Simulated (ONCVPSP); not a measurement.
# N, ONCV: a sweep of the dvloc0

Aim: generate and test one potential in full, then change the dvloc0 and see what happens to hardness, ghosts and transferability.

Program: ONCVPSP 4.0.1. Reference atom: LDA (Perdew-Wang 92), scalar-relativistic, spherical and spin-unpolarised. All values are calculated.

3 further runs of the same task are left out: 3 set aside as unsound or not needed.

### Step 1. The design

Typed settings, in words:

| Property | Result |
| --- | --- |
| element | nitrogen (N, Z = 7) |
| type | optimised norm-conserving Vanderbilt (ONCV) |
| frozen core | [He] |
| valence charge | 5 |
| reference configuration | 2s1 2p4 |
| partial waves | 2s: rc 1.10 bohr, ncon 4, nbas 8, qcut 6.6 1/bohr, 1 projector; 2p: rc 2.30 bohr, ncon 3, nbas 7, qcut 5.7 1/bohr, 2 projectors, debl 2.1 Ha |
| local potential | polynomial inside 0.80 bohr (lpopt 5, dvloc0 6 Ha) |
| core correction | Teter function, parameters optimised by the program |

### Step 2. Generation of the first potential

Input file N.dat:

```
# ATOM AND REFERENCE CONFIGURATION
# atsym  z   nc   nv     iexc    psfile
  N 7.00    1    2  -001012      upf
#
#   n    l    f
    1    0    2.00
    2    0    1.00
    2    1    4.00
#
# PSEUDOPOTENTIAL AND OPTIMIZATION
# lmax
    1
#
#   l,   rc,      ep,       ncon, nbas, qcut
    0    1.10    0.00    4    8    6.60
    1    2.30    0.00    3    7    5.70
#
# LOCAL POTENTIAL
# lloc, lpopt,  rc(5),   dvloc0
    4    5    0.80    6.00
#
# VANDERBILT-KLEINMAN-BYLANDER PROJECTORs
# l, nproj, debl
    0    1    0.70
    1    2    2.10
#
# MODEL CORE CHARGE
# icmod, fcfact, rcfact
    4    0.70    0.00
#
# LOG DERIVATIVE ANALYSIS
# epsh1, epsh2, depsh
   -2.00    5.00    0.02
#
# OUTPUT GRID
# rlmax, drl
    6.00    0.01
#
# TEST CONFIGURATIONS
# ncnf
    4
# nvcnf
#   n    l    f
    2
    2    0    2.00
    2    1    3.00
#
    2
    2    0    2.00
    2    1    2.00
#
    2
    2    0    2.00
    2    1    1.00
#
    2
    2    0    1.00
    2    1    0.00
#
```

The run is started by

```
$ oncvpsp.x < N.dat > N.out
```

The output, N.out (without the consistency checks and plot data):

```text
ONCVPSP  (Optimized Norm-Conservinng Vanderbilt PSeudopotential)
scalar-relativistic version 4.0.1

#   n    l    f        energy (Ha)
    1    0    2.00    -1.4046225E+01
    2    0    1.00    -6.9320926E-01
    2    1    4.00    -2.8062018E-01

Reference configufation results
  iterations    24
  all-electron total energy (Ha)   -5.36428091D+01

Begin loop to  construct optimized pseudo wave functions
and semi-local pseudopoentials for all angular momenta

Calculating optimized projector #   1

 for l=   0

    Fraction of norm inside rc  0.409304
    Optimizing pswf for qcut=   6.60 a_B^-1,  ecut=  21.81 Ha
    Residual kinetic energy error=  1.14D-03 Ha

    Energy error per electron        Cutoff
         Ha          eV             Ha
         0.01000     0.27211       13.99
         0.00100     0.02721       22.68
         0.00010     0.00272      121.37
         0.00001     0.00027      148.53

   Wellstate for l =  1  n =  4
     eigenvalue =   1.8194
     asymptotic potential =   2.3194
     half-point radius =  3.7251

Calculating optimized projector #   1

 for l=   1

    Fraction of norm inside rc  0.856365
    Optimizing pswf for qcut=   5.69 a_B^-1,  ecut=  16.20 Ha
    Residual kinetic energy error=  2.57D-06 Ha

    Energy error per electron        Cutoff
         Ha          eV             Ha
         0.01000     0.27211        9.02
         0.00100     0.02721       11.56
         0.00010     0.00272       13.43
         0.00001     0.00027       15.26

Calculating optimized projector #   2

 for l=   1

    Fraction of norm inside rc  0.326441
    Optimizing pswf for qcut=   5.69 a_B^-1,  ecut=  16.20 Ha
    Residual kinetic energy error=  1.03D-04 Ha

    Energy error per electron        Cutoff
         Ha          eV             Ha
         0.01000     0.27211       11.72
         0.00100     0.02721       14.09
         0.00010     0.00272       17.21
         0.00001     0.00027       42.85

Construct Vanderbilt / Kleinmman-Bylander projectors

B matrix Hermiticity error, ll=   1
   1   2   -5.0262E-05

  Orthonormal projector coefficients -1.5352E+00 -6.8521E-01

Model core correction analysis
  based on d2Exc/dn_idn_j

d2excae - all-electron derivatives

   -5.098594D-02   -4.449115D-02
   -4.449339D-02   -4.233235D-02

d2excps - pseudofunction derivatives with no core correction

   -5.330062D-02   -4.659229D-02
   -4.659462D-02   -4.321141D-02

rms 2nd derivative error    1.933941E-03

rmatch, rhocmatch    0.4951    3.6109

Coarse scan for minimum error
  matrix elements: rms 2nd-derivative errors (mHa)
  column index : amplitude prefactor to rhocmatch
  row index : scale prefactor to rmatch

         1.500  2.000  2.500  3.000  3.500  4.000  4.500  5.000  5.500  6.000

  1.0    1.537  1.464  1.401  1.347  1.298  1.255  1.215  1.180  1.147  1.116
  1.1    1.422  1.326  1.244  1.174  1.112  1.057  1.009  0.965  0.925  0.890
  1.2    1.287  1.166  1.064  0.978  0.905  0.843  0.791  0.747  0.712  0.684
  1.3    1.134  0.986  0.867  0.774  0.702  0.652  0.621  0.609  0.612  0.628
  1.4    0.962  0.794  0.675  0.604  0.580  0.596  0.641  0.704  0.777  0.855
  1.5    0.781  0.618  0.554  0.583  0.672  0.789  0.916  1.045  1.173  1.296
  1.6    0.610  0.528  0.618  0.789  0.980  1.172  1.358  1.535  1.704  1.865
  1.7    0.504  0.624  0.879  1.153  1.418  1.668  1.903  2.124  2.333  2.531
  1.8    0.553  0.888  1.259  1.611  1.939  2.243  2.527  2.793  3.043  3.279
  1.9    0.764  1.250  1.712  2.136  2.526  2.886  3.221  3.533  3.826  4.102

Nelder-Mead iteration
 converged in  45 steps
amplitude prefactor, scale prefactor
    0.2680    2.9750

Optimized Teter model core charge

d2excps - pseudofunction derivatives with core correction

   -5.075684D-02   -4.483623D-02
   -4.483771D-02   -4.185616D-02

rms 2nd derivative error    3.594690E-04

Pseudoatom total energy   -8.922016

Diagnostic tests using Vanderbilt-Kleinman-Bylander pseudopotentials
  1 or more projectors used as specified by nproj input data

   l    rcore       rmatch      e in        delta e   norm test  slope test

   0   1.1035545   1.1370608  -0.6932093  -0.0000097   0.9999985   1.0000328

   1   2.3032729   2.3732052  -0.2806202  -0.0000102   0.9999923   0.9999726
   1   2.3032729   2.3732052   1.8193798  -0.0000577   1.0000233   1.0000233

 Testing for bound ghosts
   n   l    E NL Schr. Eq   E Basis Diag.   E Cutoff

   1   0       -0.693219       -0.672486    153.43

   2   1       -0.280630       -0.280249     41.96

 Testing for highly-localized positive-energy ghosts
       l    <radius>/rc     E Basis Diag.   E Cutoff

Test configuration 0

   n   l     f        eae           eps        diff
   1   0  2.0000  -14.04622510
   2   0  1.0000   -0.69320926   -0.69321894   -9.68D-06
   2   1  4.0000   -0.28062018   -0.28063035   -1.02D-05

    Total energies and differences
      AE_ref= -5.36428091D+01  AE_tst= -5.36428091D+01  dif=  0.00D+00
      PS_ref= -8.92201578D+00  PS_tst= -8.92201578D+00  dif= -1.42D-14
      PSP excitation error=  1.42D-14

Test configuration 1

   n   l     f        eae           eps        diff
   1   0  2.0000  -14.02021223
   2   0  2.0000   -0.67696345   -0.67076483    6.20D-03
   2   1  3.0000   -0.26603821   -0.26137522    4.66D-03

    Total energies and differences
      AE_ref= -5.36428091D+01  AE_tst= -5.40545669D+01  dif= -4.12D-01
      PS_ref= -8.92201578D+00  PS_tst= -9.33304020D+00  dif= -4.11D-01
      PSP excitation error= -7.33D-04

Test configuration 2

   n   l     f        eae           eps        diff
   1   0  2.0000  -14.64322031
   2   0  2.0000   -1.18520382   -1.16889922    1.63D-02
   2   1  2.0000   -0.76502799   -0.74066343    2.44D-02

    Total energies and differences
      AE_ref= -5.36428091D+01  AE_tst= -5.35499663D+01  dif=  9.28D-02
      PS_ref= -8.92201578D+00  PS_tst= -8.84116935D+00  dif=  8.08D-02
      PSP excitation error=  1.20D-02

Test configuration 3

   n   l     f        eae           eps        diff
   1   0  2.0000  -15.45785262
   2   0  2.0000   -1.79689495   -1.75558816    4.13D-02
   2   1  1.0000   -1.38248897   -1.31158190    7.09D-02

    Total energies and differences
      AE_ref= -5.36428091D+01  AE_tst= -5.24852504D+01  dif=  1.16D+00
      PS_ref= -8.92201578D+00  PS_tst= -7.82139358D+00  dif=  1.10D+00
      PSP excitation error=  5.69D-02

Test configuration 4

   n   l     f        eae           eps        diff
   1   0  2.0000  -17.50666597
   2   0  1.0000   -3.20535054   -3.10316267    1.02D-01

    Total energies and differences
      AE_ref= -5.36428091D+01  AE_tst= -4.79046177D+01  dif=  5.74D+00
      PS_ref= -8.92201578D+00  PS_tst= -3.44453873D+00  dif=  5.48D+00
      PSP excitation error=  2.61D-01
```

Run time: 3.4 s. Hardware: 1 thread, shared host.

Partial waves on a coarse radial grid (AE all-electron, PS pseudo):

| r (bohr) | 2p AE | 2p PS |
| --- | --- | --- |
| 0.115 | 0.0927 | 0.0256 |
| 0.230 | 0.2615 | 0.0989 |
| 0.345 | 0.4266 | 0.2101 |
| 0.460 | 0.5617 | 0.3447 |
| 0.575 | 0.6611 | 0.4859 |
| 0.690 | 0.7272 | 0.6175 |
| 0.805 | 0.7652 | 0.7264 |
| 0.920 | 0.7808 | 0.8039 |
| 1.035 | 0.7794 | 0.8466 |
| 1.150 | 0.7654 | 0.8563 |
| 1.265 | 0.7426 | 0.8382 |
| 1.380 | 0.7138 | 0.8002 |
| 1.495 | 0.6812 | 0.7502 |
| 1.610 | 0.6464 | 0.6954 |
| 1.725 | 0.6106 | 0.6413 |
| 1.840 | 0.5747 | 0.5911 |
| 1.955 | 0.5392 | 0.5463 |
| 2.070 | 0.5046 | 0.5067 |
| 2.185 | 0.4712 | 0.4715 |
| 2.300 | 0.4392 | 0.4392 |
| 2.415 | 0.4088 | 0.4088 |
| 2.530 | 0.3799 | 0.3799 |
| 2.645 | 0.3526 | 0.3526 |
| 2.760 | 0.3270 | 0.3270 |
| 2.875 | 0.3029 | 0.3029 |
| 2.990 | 0.2803 | 0.2803 |

Densities times 4π (e/bohr³); a dash where the program caps the true core:

| r (bohr) | pseudo valence | true core | model core |
| --- | --- | --- | --- |
| 0.115 | 0.9921 | – | 0.9494 |
| 0.345 | 2.416 | – | 0.813 |
| 0.575 | 3.937 | 1.335 | 0.5934 |
| 0.805 | 4.286 | 0.07969 | 0.3654 |
| 1.035 | 3.418 | 0.004998 | 0.1863 |
| 1.265 | 2.198 | 0.0003273 | 0.07623 |
| 1.495 | 1.253 | 2.213e-05 | 0.02369 |
| 1.725 | 0.6858 | 1.566e-06 | 0.004977 |
| 1.955 | 0.3832 | 1e-07 | 0.0005133 |
| 2.185 | 0.2238 | 0 | 1.456e-06 |
| 2.415 | 0.1344 | 0 | 1.985e-05 |
| 2.645 | 0.08158 | 0 | 9.962e-06 |
| 2.875 | 0.04994 | 0 | 3.872e-07 |

### Step 3. Transferability, from the output's test configurations

The tests as a table, with energies relative to 2s1 2p4.

```tsv
valence configuration	charge	ΔE all-electron (eV)	error AE − PS (meV)
2s2 2p3	0	-11.204	-20
2s2 2p2	+1	2.526	+327
2s2 2p1	+2	31.498	+1548
2s1 2p0	+4	156.152	+7102
```

### Step 4. Logarithmic derivatives

Taken from the files of the generation run. The phase is arctan(r·R′/R) of the radial function R, unwrapped, with energies in Ha. A pole is an energy at which the radial function vanishes at the test radius. The pseudo phase is shifted by a multiple of π to meet the all-electron one at the reference energy. Levels narrower than the energy grid can be missing from the poles. The last column is the largest difference on the grid between −0.5 and +0.5 Ha.

| channel | radius (bohr) | reference (Ha) | poles AE | poles PS | window around the reference with phases within 0.05 rad (Ha) | largest difference near zero (rad) |
| --- | --- | --- | --- | --- | --- | --- |
| s | 1.12 | -0.69 | 3.15 | 2.88 | below 4.2 | 0.002 |
| p | 2.33 | -0.28 | -0.08, 2.74 | -0.08, 2.76 | below 3.9 | 0.004 |

Phases (rad) along the scan:

```
E (Ha)    p AE    p PS    s AE    s PS
 -1.98   1.283   1.283   0.011   0.004
 -1.62   1.237   1.237  -0.279  -0.283
 -1.26   1.160   1.160  -0.554  -0.556
 -0.90   0.990   0.991  -0.782  -0.783
 -0.54   0.229   0.231  -0.959  -0.959
 -0.18  -1.421  -1.421  -1.092  -1.093
  0.18  -1.818  -1.816  -1.194  -1.196
  0.54  -2.219  -2.212  -1.274  -1.277
  0.90  -3.282  -3.267  -1.338  -1.342
  1.26  -4.168  -4.165  -1.390  -1.397
  1.62  -4.446  -4.446  -1.434  -1.443
  1.98  -4.571  -4.571  -1.472  -1.484
  2.34  -4.648  -4.647  -1.506  -1.520
  2.70  -4.707  -4.704  -1.536  -1.555
  3.06  -4.760  -4.754  -1.564  -1.587
  3.42  -4.818  -4.805  -1.591  -1.619
  3.78  -4.900  -4.868  -1.616  -1.652
  4.14  -5.057  -4.963  -1.641  -1.687
  4.50  -5.566  -5.154  -1.665  -1.725
  4.86  -7.002  -5.733  -1.691  -1.769
```

### Step 5. Plane-wave cutoff and ghosts

From the same output: the cutoffs (Ha) at which the residual kinetic energy of the hardest occupied pseudo-wave falls to 1 and 0.1 mHa per electron are 23 Ha and 121 Ha.

The program's own ghost test: no bound ghost flagged; no localised positive-energy state flagged.

Cutoff (Ha) at which the first wave of each channel reaches a given error (Ha per electron):

```
  error      s     p
1.0e-02   14.0   9.0
3.2e-03   18.1  10.4
1.0e-03   22.7  11.6
3.2e-04   61.5  12.6
1.0e-04  121.4  13.4
3.2e-05  137.3  14.3
1.0e-05  148.5  15.3
```

### Step 6. Changed: dvloc0 (Ha) = 7.5

N.dat: that of step 2 with these lines changed.

```diff
@@ -19,3 +19,3 @@
 # lloc, lpopt,  rc(5),   dvloc0
-    4    5    0.80    6.00
+    4    5    0.80    7.50
 #
```

The run is started by

```
$ oncvpsp.x < N.dat > N.out
```

The output, N.out (without the consistency checks and plot data):

```text
ONCVPSP  (Optimized Norm-Conservinng Vanderbilt PSeudopotential)
scalar-relativistic version 4.0.1

[... all-electron levels as in step 2 ...]

Begin loop to  construct optimized pseudo wave functions
and semi-local pseudopoentials for all angular momenta

Calculating optimized projector #   1

 for l=   0

    Fraction of norm inside rc  0.409304
    Optimizing pswf for qcut=   6.60 a_B^-1,  ecut=  21.81 Ha
    Residual kinetic energy error=  1.14D-03 Ha

    Energy error per electron        Cutoff
         Ha          eV             Ha
         0.01000     0.27211       13.99
         0.00100     0.02721       22.68
         0.00010     0.00272      121.37
         0.00001     0.00027      148.53

   Wellstate for l =  1  n =  4
     eigenvalue =   1.8194
     asymptotic potential =   2.3194
     half-point radius =  3.7251

Calculating optimized projector #   1

 for l=   1

    Fraction of norm inside rc  0.856365
    Optimizing pswf for qcut=   5.69 a_B^-1,  ecut=  16.20 Ha
    Residual kinetic energy error=  2.57D-06 Ha

    Energy error per electron        Cutoff
         Ha          eV             Ha
         0.01000     0.27211        9.02
         0.00100     0.02721       11.56
         0.00010     0.00272       13.43
         0.00001     0.00027       15.26

Calculating optimized projector #   2

 for l=   1

    Fraction of norm inside rc  0.326441
    Optimizing pswf for qcut=   5.69 a_B^-1,  ecut=  16.20 Ha
    Residual kinetic energy error=  1.03D-04 Ha

    Energy error per electron        Cutoff
         Ha          eV             Ha
         0.01000     0.27211       11.72
         0.00100     0.02721       14.09
         0.00010     0.00272       17.21
         0.00001     0.00027       42.85

Construct Vanderbilt / Kleinmman-Bylander projectors

B matrix Hermiticity error, ll=   1
   1   2   -5.0262E-05

  Orthonormal projector coefficients -1.8703E+00 -6.9089E-01

Model core correction analysis
  based on d2Exc/dn_idn_j

d2excae - all-electron derivatives

   -5.098594D-02   -4.449115D-02
   -4.449339D-02   -4.233235D-02

d2excps - pseudofunction derivatives with no core correction

   -5.330062D-02   -4.659229D-02
   -4.659462D-02   -4.321141D-02

rms 2nd derivative error    1.933940E-03

rmatch, rhocmatch    0.4951    3.6109

Coarse scan for minimum error
  matrix elements: rms 2nd-derivative errors (mHa)
  column index : amplitude prefactor to rhocmatch
  row index : scale prefactor to rmatch

         1.500  2.000  2.500  3.000  3.500  4.000  4.500  5.000  5.500  6.000

  1.0    1.537  1.464  1.401  1.347  1.298  1.255  1.215  1.180  1.147  1.116
  1.1    1.422  1.326  1.244  1.174  1.112  1.057  1.009  0.965  0.925  0.890
  1.2    1.287  1.166  1.064  0.978  0.905  0.843  0.791  0.747  0.712  0.684
  1.3    1.134  0.986  0.867  0.774  0.702  0.652  0.621  0.609  0.612  0.628
  1.4    0.962  0.794  0.675  0.604  0.580  0.596  0.641  0.704  0.777  0.855
  1.5    0.781  0.618  0.554  0.583  0.672  0.789  0.916  1.045  1.173  1.296
  1.6    0.610  0.528  0.618  0.789  0.980  1.172  1.358  1.535  1.704  1.865
  1.7    0.504  0.624  0.879  1.153  1.418  1.668  1.903  2.124  2.333  2.531
  1.8    0.553  0.888  1.259  1.611  1.939  2.243  2.527  2.793  3.043  3.279
  1.9    0.764  1.250  1.712  2.136  2.526  2.886  3.221  3.533  3.826  4.102

Nelder-Mead iteration
 converged in  45 steps
amplitude prefactor, scale prefactor
    0.2680    2.9750

Optimized Teter model core charge

d2excps - pseudofunction derivatives with core correction

   -5.075684D-02   -4.483623D-02
   -4.483771D-02   -4.185616D-02

rms 2nd derivative error    3.594704E-04

Pseudoatom total energy   -8.922016

Diagnostic tests using Vanderbilt-Kleinman-Bylander pseudopotentials
  1 or more projectors used as specified by nproj input data

   l    rcore       rmatch      e in        delta e   norm test  slope test

   0   1.1035545   1.1370608  -0.6932093  -0.0000097   0.9999985   1.0000328

   1   2.3032729   2.3732052  -0.2806202  -0.0000102   0.9999922   0.9999725
   1   2.3032729   2.3732052   1.8193798  -0.0000577   1.0000229   1.0000229

 Testing for bound ghosts
   n   l    E NL Schr. Eq   E Basis Diag.   E Cutoff

   1   0       -0.693219       -0.672484    153.43

   2   1       -0.280630       -0.280120     41.96

 Testing for highly-localized positive-energy ghosts
       l    <radius>/rc     E Basis Diag.   E Cutoff

Test configuration 0

   n   l     f        eae           eps        diff
   1   0  2.0000  -14.04622510
   2   0  1.0000   -0.69320926   -0.69321894   -9.68D-06
   2   1  4.0000   -0.28062018   -0.28063035   -1.02D-05

    Total energies and differences
      AE_ref= -5.36428091D+01  AE_tst= -5.36428091D+01  dif=  0.00D+00
      PS_ref= -8.92201554D+00  PS_tst= -8.92201554D+00  dif= -7.64D-14
      PSP excitation error=  7.64D-14

Test configuration 1

   n   l     f        eae           eps        diff
   1   0  2.0000  -14.02021223
   2   0  2.0000   -0.67696345   -0.67076400    6.20D-03
   2   1  3.0000   -0.26603821   -0.26137462    4.66D-03

    Total energies and differences
      AE_ref= -5.36428091D+01  AE_tst= -5.40545669D+01  dif= -4.12D-01
      PS_ref= -8.92201554D+00  PS_tst= -9.33303987D+00  dif= -4.11D-01
      PSP excitation error= -7.33D-04

Test configuration 2

   n   l     f        eae           eps        diff
   1   0  2.0000  -14.64322031
   2   0  2.0000   -1.18520382   -1.16890624    1.63D-02
   2   1  2.0000   -0.76502799   -0.74066953    2.44D-02

    Total energies and differences
      AE_ref= -5.36428091D+01  AE_tst= -5.35499663D+01  dif=  9.28D-02
      PS_ref= -8.92201554D+00  PS_tst= -8.84116578D+00  dif=  8.08D-02
      PSP excitation error=  1.20D-02

Test configuration 3

   n   l     f        eae           eps        diff
   1   0  2.0000  -15.45785262
   2   0  2.0000   -1.79689495   -1.75560274    4.13D-02
   2   1  1.0000   -1.38248897   -1.31159845    7.09D-02

    Total energies and differences
      AE_ref= -5.36428091D+01  AE_tst= -5.24852504D+01  dif=  1.16D+00
      PS_ref= -8.92201554D+00  PS_tst= -7.82138011D+00  dif=  1.10D+00
      PSP excitation error=  5.69D-02

Test configuration 4

   n   l     f        eae           eps        diff
   1   0  2.0000  -17.50666597
   2   0  1.0000   -3.20535054   -3.10315959    1.02D-01

    Total energies and differences
      AE_ref= -5.36428091D+01  AE_tst= -4.79046177D+01  dif=  5.74D+00
      PS_ref= -8.92201554D+00  PS_tst= -3.44446833D+00  dif=  5.48D+00
      PSP excitation error=  2.61D-01
```

Wall time 3.4 s (1 thread, shared host).

Energies count from the reference configuration 2s1 2p4; the error is all-electron less pseudo.

```tsv
valence configuration	charge	ΔE all-electron (eV)	error AE − PS (meV)
2s2 2p3	0	-11.204	-20
2s2 2p2	+1	2.527	+327
2s2 2p1	+2	31.498	+1548
2s1 2p0	+4	156.154	+7102
```

Against the first potential, the loose cutoff stays at 23 Ha, the largest test error stays at +7102 meV and there is no bound ghost.

### Step 7. Comparison

Cutoffs, loose and tight: the cutoffs (Ha) at which the residual kinetic energy of the hardest occupied pseudo-wave falls to 1 and 0.1 mHa per electron; empty and scattering waves don't count. The number of plane waves in a given cell goes as the cutoff to the power 3/2; it is given for the loose cutoff, relative to the first potential. Test errors are all-electron less pseudo. The phase difference is the largest within 0.5 Ha of zero, over the channels with partial waves.

```csv
dvloc0 (Ha),outcome,"cutoff, loose","cutoff, tight","plane waves, relative",bound ghosts,largest test error (meV),phase difference near zero (rad)
6 (first),generated,23 Ha,121 Ha,1.00,none,+7102,0.004
7.5,generated,23 Ha,121 Ha,1.00,none,+7102,0.004
```

The loose cutoff is 23 Ha at 6 and 23 Ha at 7.5. The largest test error is 7102 meV at 6 and 7102 meV at 7.5.

The first potential by itself. The worst unpolarised test, 2s1 2p0, is off by 7102 meV on 156.2 eV; by total energies transferability rates as poor. That test lies far up in energy; among those under 40 eV, nearer to bonding, the largest error is 1548 meV. By its cutoff, 23 Ha for the looser tolerance, it is of middling hardness. The tighter tolerance needs 121 Ha, and converged work needs a cutoff nearer that. At the looser tolerance the 2s wave is the slowest; 2p needs 12 Ha. It is free of bound ghosts as far as tested.
